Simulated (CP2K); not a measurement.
**A workflow on SbN2H5O (SMILES [NH2][Sb]([NH2])[OH])**

Wanted: a geometry optimisation (GFN2-xTB), then the harmonic vibrations of SbN2H5O. 

Program for the calculation: CP2K 2026.2.

4 further runs of the same task are left out: 2 that didn't finish, 2 set aside as unsound or not needed.

### Step 1. The system as given

SbN2H5O has 9 atoms, charge 0, and is taken as a singlet. SMILES: `[NH2][Sb]([NH2])[OH]`. All atoms were displaced at random from a relaxed shape. The run starts from this shape.

Bond lengths: N1–Sb2 2.055 Å, Sb2–N3 2.103 Å, Sb2–O4 2.000 Å, N1–H5 1.069 Å, N1–H6 0.952 Å, N3–H7 0.973 Å, N3–H8 0.952 Å, O4–H9 0.941 Å. Angles: N1–Sb2–N3 89.7°, N1–Sb2–O4 95.1°, N3–Sb2–O4 86.4°, Sb2–N1–H5 105.7°, Sb2–N1–H6 111.5°, Sb2–N3–H7 112.5°, Sb2–N3–H8 105.9°, Sb2–O4–H9 109.0°, H5–N1–H6 109.2°, H7–N3–H8 114.7°.

### Step 2. A geometry optimisation at GFN2-xTB (run 1)

molecule.inp reads:

```
&GLOBAL
  PROJECT_NAME molecule
  RUN_TYPE GEO_OPT
  PRINT_LEVEL LOW
&END GLOBAL

&FORCE_EVAL
  METHOD QS
  &DFT
    &QS
      METHOD XTB
      EPS_DEFAULT 1.0E-10
      &XTB
        GFN_TYPE TBLITE
        &TBLITE
          METHOD GFN2
        &END TBLITE
        CHECK_ATOMIC_CHARGES F
      &END XTB
    &END QS
    &POISSON
      PERIODIC NONE
      POISSON_SOLVER ANALYTIC
    &END POISSON
    &SCF
      SCF_GUESS ATOMIC
      EPS_SCF 1.0E-07
      MAX_SCF 150
      ADDED_MOS 8
      &DIAGONALIZATION
        ALGORITHM STANDARD
      &END DIAGONALIZATION
      &MIXING
        METHOD DIRECT_P_MIXING
        ALPHA 0.4
      &END MIXING
      &SMEAR ON
        METHOD FERMI_DIRAC
        ELECTRONIC_TEMPERATURE [K] 300
      &END SMEAR
    &END SCF
    &PRINT
      &MOMENTS
        PERIODIC F
        REFERENCE COM
        MAX_MOMENT 1
      &END MOMENTS
      &MULLIKEN OFF
      &END MULLIKEN
      &HIRSHFELD OFF
      &END HIRSHFELD
    &END PRINT
  &END DFT
  &SUBSYS
    &CELL
      ABC 11.4 11.5 11.5
      PERIODIC NONE
    &END CELL
    &COORD
      UNIT bohr
      N     -0.6618426     2.3810001    -2.1037905
      Sb     1.0105953     1.3957725     1.2602451
      N      2.5323143    -1.8429913    -0.4673897
      O     -1.8221023    -0.8319935     2.4004019
      H     -1.5467994     0.6999413    -2.7882890
      H     -1.9120665     3.6540009    -1.8721384
      H      3.7966280    -2.6706895     0.5796640
      H      1.1254207    -2.8744057    -0.9031965
      H     -2.6577656    -0.0550099     3.7641852
    &END COORD
    &TOPOLOGY
      &CENTER_COORDINATES
      &END CENTER_COORDINATES
    &END TOPOLOGY
  &END SUBSYS
&END FORCE_EVAL

&MOTION
  &GEO_OPT
    OPTIMIZER BFGS
    MAX_ITER 100
    MAX_FORCE 1.0E-04
    RMS_FORCE 6.7E-05
  &END GEO_OPT
  &PRINT
    &TRAJECTORY
      &EACH
        GEO_OPT 1
      &END EACH
    &END TRAJECTORY
    &FORCES ON
      &EACH
        GEO_OPT 1
      &END EACH
    &END FORCES
    &RESTART OFF
    &END RESTART
    &RESTART_HISTORY OFF
    &END RESTART_HISTORY
  &END PRINT
&END MOTION
```

On the command line:

```
$ OMP_NUM_THREADS=1 cp2k.psmp molecule.inp > molecule.out
```

The log of the run:

```text
CP2K| version string:                                       CP2K version 2026.2
[...]
 GLOBAL| Method name                                                        CP2K
[...]
 GLOBAL| Run type                                                        GEO_OPT
[...]
                             - Atoms:                                          9
[...]
                             - Spherical basis functions:                     26
[...]
 Number of electrons:                                                         26
[...]
  *** SCF run converged in    21 steps ***
[...]
 ENERGY| Total FORCE_EVAL ( QS ) energy [hartree]            -14.678626308931502
[...]
 OPT| Step number                                                              0
[...]
 OPT| Total energy [hartree]                                      -14.6786263089
[...]
 OPT| Step number                                                             19
[...]
 OPT| Total energy [hartree]                                      -14.6929026898
[...]
 OPT| Step number                                                             20
[...]
 OPT| Total energy [hartree]                                      -14.6929027693
[...]
 ***                    GEOMETRY OPTIMIZATION COMPLETED                      ***
[...]
  *** SCF run converged in     1 steps ***
[...]
  Fermi energy:                                                -0.22505381281914
[...]
 TB_DIPOLE| Moment [Debye]          0.41999956       1.09998332       1.30278373
 TB_DIPOLE| Derivative [a.u.]       0.00000000       0.00000000       0.00000000
 ENERGY| Total FORCE_EVAL ( QS ) energy [hartree]            -14.692902769278211
[...]
```

It took 0.66 s on 1 thread of Arm Neoverse V2, shared host.

Step by step:

```
step  energy from the first frame kept (eV)  largest force (eV/Å)
   1                                 0.0000                1.1164
   2                                -0.0219                0.1277
   3                                -0.0229                0.0388
   4                                -0.0233                0.0364
   5                                -0.0237                0.0295
   6                                -0.0239                0.0238
   7                                -0.0241                0.0195
   8                                -0.0241                0.0109
   9                                -0.0241                0.0088
  10                                -0.0242                0.0069
  11                                -0.0242                0.0145
  12                                -0.0242                0.0176
  13                                -0.0243                0.0157
  14                                -0.0243                0.0097
  15                                -0.0243                0.0076
  16                                -0.0243                0.0133
  17                                -0.0244                0.0175
  18                                -0.0244                0.0132
  19                                -0.0244                0.0059
  20                                -0.0244                0.0043
  21                                -0.0244                0.0043
```

After the run. Bond lengths: N1–Sb2 2.007 Å, Sb2–N3 2.006 Å, Sb2–O4 2.013 Å, N1–H5 1.013 Å, N1–H6 1.012 Å, N3–H7 1.012 Å, N3–H8 1.014 Å, O4–H9 0.954 Å. Angles: N1–Sb2–N3 90.0°, N1–Sb2–O4 94.1°, N3–Sb2–O4 91.4°, Sb2–N1–H5 109.2°, Sb2–N1–H6 112.7°, Sb2–N3–H7 112.2°, Sb2–N3–H8 108.2°, Sb2–O4–H9 113.7°, H5–N1–H6 107.1°, H7–N3–H8 106.5°.

### Step 3. The harmonic vibrations at GFN2-xTB (run 2)

gas.inp reads:

```
&force_eval
    method QUICKSTEP
    &dft
        # Quickstep
        &qs
            method XTB
            eps_default 1.0E-10
            &xtb
                gfn_type TBLITE
                &tblite
                    method GFN2
                &end tblite
                check_atomic_charges F
            &end xtb
        &end qs
        &poisson
            periodic NONE
            poisson_solver ANALYTIC
        &end poisson
        &scf
            scf_guess ATOMIC
            eps_scf 1.0E-08
            max_scf 150
            added_mos 8
            &diagonalization
                algorithm STANDARD
            &end diagonalization
            &mixing
                method DIRECT_P_MIXING
                alpha 0.4
            &end mixing
            &smear ON
                method FERMI_DIRAC
                electronic_temperature [K] 300
            &end smear
        &end scf
        # extra output
        &print
            &moments
                periodic F
                reference COM
                max_moment 1
            &end moments
            &mulliken OFF
            &end mulliken
            &hirshfeld OFF
            &end hirshfeld
        &end print
    &end dft
    # atoms, cell and kinds
    &subsys
        &cell
            abc 11.4 11.5 11.6
            periodic NONE
        &end cell
        &coord
            UNIT bohr
            N      9.5836062    12.7716176     8.2804114
            Sb    11.2390498    11.7877998    11.5479425
            N     12.7566057     8.7510080     9.8631685
            O      8.2664236     9.7455425    12.7584954
            H      8.6882105    11.2468619     7.5446182
            H      8.2683965    14.1414404     8.5027414
            H     13.9835141     7.8284890    11.0036598
            H     11.3441639     7.5171964     9.4702359
            H      7.5524927    10.3508161    14.3002190
        &end coord
        &topology
            &center_coordinates
            &end center_coordinates
        &end topology
    &end subsys
&end force_eval

# normal modes by finite differences
&vibrational_analysis
    dx 0.02
    intensities T
    nproc_rep 1
    &print
        &program_run_info ON
        &end program_run_info
    &end print
&end vibrational_analysis

&global
    project_name gas
    run_type VIBRATIONAL_ANALYSIS
    print_level LOW
&end global
```

On the command line:

```
$ OMP_NUM_THREADS=1 cp2k.psmp -i gas.inp > gas.out 2>&1
```

The log of the run:

```text
CP2K| version string:                                       CP2K version 2026.2
[...]
 GLOBAL| Method name                                                        CP2K
[...]
 GLOBAL| Run type                                           VIBRATIONAL_ANALYSIS
[...]
                             - Atoms:                                          9
[...]
                             - Spherical basis functions:                     26
[...]
  Dipole moment [Debye]
    X=   -0.00480347 Y=   -0.00159468 Z=    0.01976549     Total=     0.02040321
 VIB|
[...]
 VIB|Frequency (cm^-1)  1.2101169703E+01    1.0726537181E+02    1.7985566401E+02
 VIB|IR int (KM/Mole)   1.9374509688E+01    4.4982027126E+01    1.1751302550E+01
[...]
 VIB|Frequency (cm^-1)  1.5059872996E+03    3.3865352861E+03    3.3942215080E+03
 VIB|IR int (KM/Mole)   1.5056591316E+01    9.4001685487E+01    5.7691791150E+01
[...]
 VIB|Frequency (cm^-1)  3.4288356263E+03    3.4323990074E+03    3.6825819291E+03
 VIB|IR int (KM/Mole)   4.8088827706E+00    3.1186242148E+00    1.5718306015E+02
[...]
```

It took 1.6 s on 1 thread of Arm Neoverse V2, shared host.

### Step 4. Outcome

```
                                                  quantity         value
                  run 1, GFN2-xTB: total energy at the end  -14.69290 Eh
run 1, GFN2-xTB: dipole moment (from atomic charges alone)        1.76 D
               run 2, GFN2-xTB: lowest harmonic wavenumber       12 cm⁻¹
              run 2, GFN2-xTB: highest harmonic wavenumber     3683 cm⁻¹
                        run 2, GFN2-xTB: zero-point energy  159.0 kJ/mol
```

In words: The dipole (run 1, GFN2-xTB) comes from point charges on the atoms alone, without atomic dipoles, so it is partial. The optimisation (run 1, GFN2-xTB) took 20 steps and changed the energy by -0.388 eV. All 21 modes (run 2, GFN2-xTB) are real, though the softest (12 cm⁻¹) is within numerical noise.
